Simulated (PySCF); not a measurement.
# C5H6FO+: runs on many settings, part 2 of 2

PySCF 2.14.0. Atoms count from 0. Earlier steps stand in the parts before.

### Step 4. Excited states and response: LDA/def2-SVPD

What the job is given:

```
{"job": {"kind": "uv", "xc": "LDA", "basis": "def2-SVPD", "nstates": 3, "ntriplets": 2, "tda": false, "grid": 1}, "charge": 1, "multiplicity": 1}
C      2.056792    -0.465156    -0.639586
O      1.540766     0.816185    -0.225607
C      0.353127     0.957575     0.114677
C     -0.687774     1.772003     0.564755
C     -0.953586     0.450191     0.344496
C     -1.836467    -0.705132     0.324197
F     -1.152179    -1.804482    -0.097188
H      2.453264    -0.340794    -1.647794
H      1.293971    -1.243387    -0.620642
H      2.875889    -0.715284     0.035471
H     -1.030711     2.737879     0.864316
H     -2.236325    -0.914747     1.328558
H     -2.681156    -0.544366    -0.363382
```

Method: TDDFT LDA/def2-SVPD, vertical, gas phase, core orbitals frozen in the response.

Standard output:

```text
final grid: 51216 points
cycle   1  E = -365.5738909508  dE =  1.268e+00  |g| = 5.610e-01  |ddm| = 6.337e+00
cycle   2  E = -365.3127872394  dE =  2.611e-01  |g| = 1.313e+00  |ddm| = 2.089e+00
cycle   3  E = -365.6268860373  dE = -3.141e-01  |g| = 1.995e-01  |ddm| = 1.326e+00
cycle   4  E = -365.6335875922  dE = -6.702e-03  |g| = 1.049e-01  |ddm| = 3.743e-01
cycle   5  E = -365.6358723079  dE = -2.285e-03  |g| = 1.651e-02  |ddm| = 1.369e-01
cycle   6  E = -365.6359214300  dE = -4.912e-05  |g| = 7.876e-03  |ddm| = 3.223e-02
cycle   7  E = -365.6359355927  dE = -1.416e-05  |g| = 2.331e-03  |ddm| = 1.215e-02
cycle   8  E = -365.6359369870  dE = -1.394e-06  |g| = 4.773e-04  |ddm| = 4.127e-03
cycle   9  E = -365.6359370470  dE = -6.002e-08  |g| = 1.039e-04  |ddm| = 9.072e-04
cycle  10  E = -365.6359370492  dE = -2.160e-09  |g| = 4.046e-05  |ddm| = 1.671e-04
cycle  11  E = -365.6359370495  dE = -2.585e-10  |g| = 2.169e-05  |ddm| = 6.850e-05
converged SCF energy = -365.6359370495

Static polarisability (au): isotropic 58.571, principal 40.179 61.555 73.980

Singlet excitations
state   eV       nm        f      main configurations
  1   5.4330    228.2   0.05373   H->L 0.91
  2   5.6172    220.7   0.00024   H-1->L 0.99
  3   5.8354    212.5   0.00099   H-3->L 0.99

Triplet excitations (Tamm-Dancoff, eV): 4.7810 5.3453
```

Wall time 21 s (1 thread of Arm Neoverse N1, shared host); peak memory 0.64 GiB.

The orbitals next to the gap, with their largest atomic shares:

```tsv
orbital	eV	atoms
HOMO−3	-13.79	F6 52 %, O1 11 %, C0 10 %
HOMO−2	-13.71	F6 29 %, O1 17 %, C0 16 %
HOMO−1	-13.52	O1 27 %, C2 14 %, C4 13 %
HOMO	-13.07	F6 32 %, C5 14 %, O1 13 %
LUMO	-8.04	C3 40 %, C4 35 %, C5 7 %
LUMO+1	-7.05	C2 42 %, O1 23 %, C4 15 %
LUMO+2	-5.00	C2 21 %, C0 16 %, O1 15 %
```

With each of the 3 states as a Gaussian band of 0.4 eV half-width at 1/e, the curve within the window shown has maxima at 228 nm (ε 2,200) L/(mol cm). Beyond the last state computed it falls off for lack of states. The curve at chosen wavelengths:

(nm, ε (L/mol/cm)): (202, 124), (204, 196), (206, 296), (208, 428), (211, 692), (213, 906), (215, 1142), (217, 1386), (219, 1622), (221, 1835), (224, 2076), (226, 2168), (228, 2198), (230, 2168), (232, 2081), (234, 1949), (237, 1688), (239, 1491), (241, 1290), (243, 1094), (245, 910), (247, 743), (250, 531), (252, 416), (254, 322), (256, 245)

Ground-state properties from the same run:

```tsv
property	computed
polarisability (Å³)	8.68
HOMO–LUMO gap (eV)	5.02
−ε(HOMO) (eV)	13.07
```

### Step 5. NMR shieldings: BHandHLYP/cc-pCVDZ

Settings changed since step 4:

```diff
@@ -1,2 +1,2 @@
-{"job": {"kind": "uv", "xc": "LDA", "basis": "def2-SVPD", "nstates": 3, "ntriplets": 2, "tda": false, "grid": 1}, "charge": 1, "multiplicity": 1}
+{"job": {"kind": "nmr", "xc": "BHandHLYP", "basis": "cc-pCVDZ", "pop": true, "scf": {"conv": 0.001, "max_cycle": 52}}, "charge": 1, "multiplicity": 1}
 C      2.056792    -0.465156    -0.639586
```

Method: BHandHLYP/cc-pCVDZ.

Standard output:

```text
KeyError: 'Element h (Z=1) not found in basis cc-pCVDZ version 0'
```

Wall time 0.04 s (1 thread of Arm Neoverse N1, shared host).

Why it failed: The basis cc-pCVDZ has no functions for an element of the molecule, so the input was refused before any integral. The remedy is to choose a basis that covers all elements.

### Step 6. Indirect couplings: PBE0/6-31++G**

Settings changed since step 5:

```diff
@@ -1,2 +1,2 @@
-{"job": {"kind": "nmr", "xc": "BHandHLYP", "basis": "cc-pCVDZ", "pop": true, "scf": {"conv": 0.001, "max_cycle": 52}}, "charge": 1, "multiplicity": 1}
+{"job": {"kind": "j", "xc": "PBE0", "basis": "6-31++G**", "scf": {"conv": 0.1, "max_cycle": 91}}, "charge": 1, "multiplicity": 1}
 C      2.056792    -0.465156    -0.639586
```

Method: PBE0/6-31++G** indirect spin-spin coupling, non-relativistic, gas phase.

Standard output:

```text
final grid: 111088 points
cycle   1  E = -368.3817412389  dE =  1.568e+00  |g| = 5.642e-01  |ddm| = 7.646e+00
cycle   2  E = -368.2991894041  dE =  8.255e-02  |g| = 9.018e-01  |ddm| = 3.126e+00
cycle   3  E = -368.4447713160  dE = -1.456e-01  |g| = 1.014e-01  |ddm| = 2.193e+00
cycle   4  E = -368.4463463256  dE = -1.575e-03  |g| = 5.432e-02  |ddm| = 3.133e-01
converged SCF energy = -368.4463463256

Indirect spin-spin couplings (Hz)
  i      j    bonds     total        FC       PSO       DSO        SD
  0 C    1 O    1     10.704    12.367    -1.539    -0.124         -
  0 C    2 C    2     -2.593    -2.154    -0.380    -0.059         -
  0 C    3 C    3      3.409     3.587    -0.073    -0.105         -
  0 C    4 C    3      2.071     2.120    -0.032    -0.016         -
  0 C    5 C    4      0.219     0.260    -0.018    -0.023         -
  0 C    6 F    5      2.742     2.535    -0.140     0.107     0.240
  0 C    7 H    1    166.790   166.282    -0.134     0.641         -
  0 C    8 H    1    159.073   158.473    -0.141     0.741         -
  0 C    9 H    1    166.636   166.127    -0.133     0.642         -
  0 C   10 H    4      0.777     0.913     0.247    -0.383         -
  1 O    2 C    1      5.149    -3.051     8.354    -0.154         -
  1 O    3 C    2     -6.648    -7.883     1.176     0.059         -
  1 O    4 C    2      4.883     2.711     2.122     0.050         -
  1 O    5 C    3     -0.469    -0.646     0.146     0.031         -
  1 O    6 F    4      0.334     0.183     0.010     0.040     0.101
  1 O    7 H    2     -5.396    -5.030    -0.428     0.062         -
  1 O    8 H    2      0.866     1.139    -0.392     0.119         -
  1 O    9 H    2     -5.257    -4.890    -0.430     0.062         -
  1 O   10 H    3      2.282     1.942     0.122     0.218         -
  2 C    3 C    1     52.307    55.141    -3.071     0.237         -
  2 C    4 C    1     27.360    30.223    -3.145     0.282         -
  2 C    5 C    2     -3.210    -2.652    -0.536    -0.022         -
  2 C    6 F    3      6.014     5.292     0.629     0.047     0.045
  2 C    7 H    3      5.144     5.438     0.151    -0.445         -
  2 C    8 H    3      5.066     5.272    -0.398     0.191         -
  2 C    9 H    3      5.001     5.294     0.146    -0.439         -
  2 C   10 H    2     -2.549    -2.289     0.342    -0.602         -
  2 C   11 H    3      1.983     2.093     0.162    -0.272         -
  2 C   12 H    3      2.006     2.117     0.162    -0.273         -
  3 C    4 C    1     42.266    48.572    -6.494     0.188         -
  3 C    5 C    2     -0.292     0.405    -0.631    -0.067         -
  3 C    6 F    3      9.440    10.413    -1.061    -0.356     0.444
  3 C    7 H    4     -0.158    -0.021     0.228    -0.365         -
  3 C    8 H    4     -0.651    -0.437     0.089    -0.303         -
  3 C    9 H    4     -0.166    -0.029     0.227    -0.364         -
  3 C   10 H    1    241.876   242.667    -1.476     0.685         -
  3 C   11 H    3      4.327     4.493     0.055    -0.221         -
  3 C   12 H    3      4.318     4.485     0.055    -0.221         -
  4 C    5 C    1     64.436    66.452    -2.313     0.298         -
  4 C    6 F    2     22.814    27.250    -4.119     0.086    -0.403
  4 C    8 H    4     -0.164    -0.096    -0.335     0.267         -
  4 C   10 H    2     -3.338    -2.363    -0.256    -0.718         -
  4 C   11 H    2     -2.872    -2.746    -0.115    -0.012         -
  4 C   12 H    2     -2.951    -2.824    -0.116    -0.011         -
  5 C    6 F    1   -162.608  -202.226    22.685     0.821    16.112
  5 C    7 H    5     -0.197    -0.110     0.121    -0.207         -
  5 C    9 H    5     -0.198    -0.113     0.119    -0.204         -
  5 C   10 H    3     -0.637    -0.416     0.071    -0.292         -
  5 C   11 H    1    175.294   174.504    -0.199     0.989         -
  5 C   12 H    1    175.180   174.389    -0.198     0.989         -
  6 F    8 H    6      1.282     0.999    -2.288     1.985     0.586
  6 F   10 H    4      4.747     5.063     0.731    -1.392     0.344
  6 F   11 H    2     43.159    38.935     8.651    -1.193    -3.235
  6 F   12 H    2     43.207    38.996     8.644    -1.190    -3.243
  7 H    8 H    2    -14.437   -13.730     1.895    -2.602         -
  7 H    9 H    2    -17.609   -16.931     2.047    -2.725         -
  7 H   10 H    5     -0.553    -0.148     0.831    -1.235         -
  8 H    9 H    2    -14.471   -13.768     1.892    -2.596         -
  8 H   10 H    5     -0.542    -0.049     0.869    -1.361         -
  8 H   11 H    6     -0.215    -0.014     0.362    -0.563         -
  8 H   12 H    6     -0.216    -0.016     0.359    -0.559         -
  9 H   10 H    5     -0.558    -0.153     0.830    -1.235         -
 10 H   11 H    4     -2.057    -1.787     0.594    -0.863         -
 10 H   12 H    4     -2.059    -1.790     0.593    -0.862         -
 11 H   12 H    2    -26.280   -25.875     1.768    -2.173         -
```

Run time: 29 s. Hardware: 1 thread of Arm Neoverse N1, shared host; peak memory 0.77 GiB.

The run ended normally, but its values are not to be used for the molecule: the SCF threshold of 0.1 Eh is far too loose. Its HOMO lies at -14.32 eV, against -14.34 eV in step 2 (PBE0/def2-TZVP), a different level, so the two don't compare directly.

### Step 7. Results

What follows sums up all 2 parts.

```
                                                                   quantity                                            value
                             largest coupling of the table (PBE0/def2-TZVP)                         1J(C,F) C5–F6, -268.9 Hz
                                13C shifts against TMS (B97-D/aug-pcSseg-1)              167.9, 166.4, 141.4, 82.8, 76.3 ppm
1H shifts against TMS (B97-D/aug-pcSseg-1, means over atoms taken as alike)                             8.45, 6.63, 5.34 ppm
                                17O shifts against H2O (B97-D/aug-pcSseg-1)                                        173.6 ppm
                              19F shifts against CFCl3 (B97-D/aug-pcSseg-1)                                       -258.0 ppm
                                             lowest singlet (LDA/def2-SVPD)                      5.43 eV (228 nm), f = 0.054
                                                             lowest triplet                                          4.78 eV
                                              property runs in this session  5, of which 1 failed and 1 gave unsound results
```

In words: Single values in the summary come from the first sound run of each kind (PBE0/def2-TZVP; B97-D/aug-pcSseg-1; LDA/def2-SVPD), which need not be the best level. Of the pairs tabulated at PBE0/def2-TZVP, C5–F6 couples most strongly (-268.9 Hz; Fermi contact -313.1 Hz). Couplings across rotatable bonds belong to this one conformer; where others are populated, the observed values are averages. At B97-D/aug-pcSseg-1: Shielding is most anisotropic at O1 (span 390 ppm, paramagnetic term -241 ppm). The first singlet state (HOMO→LUMO 0.91) lies at 5.43 eV and is bright. The lowest triplet lies 0.65 eV below the lowest singlet (triplets in Tamm-Dancoff, singlets in full TDDFT). Couplings from bases without tight functions are rough.
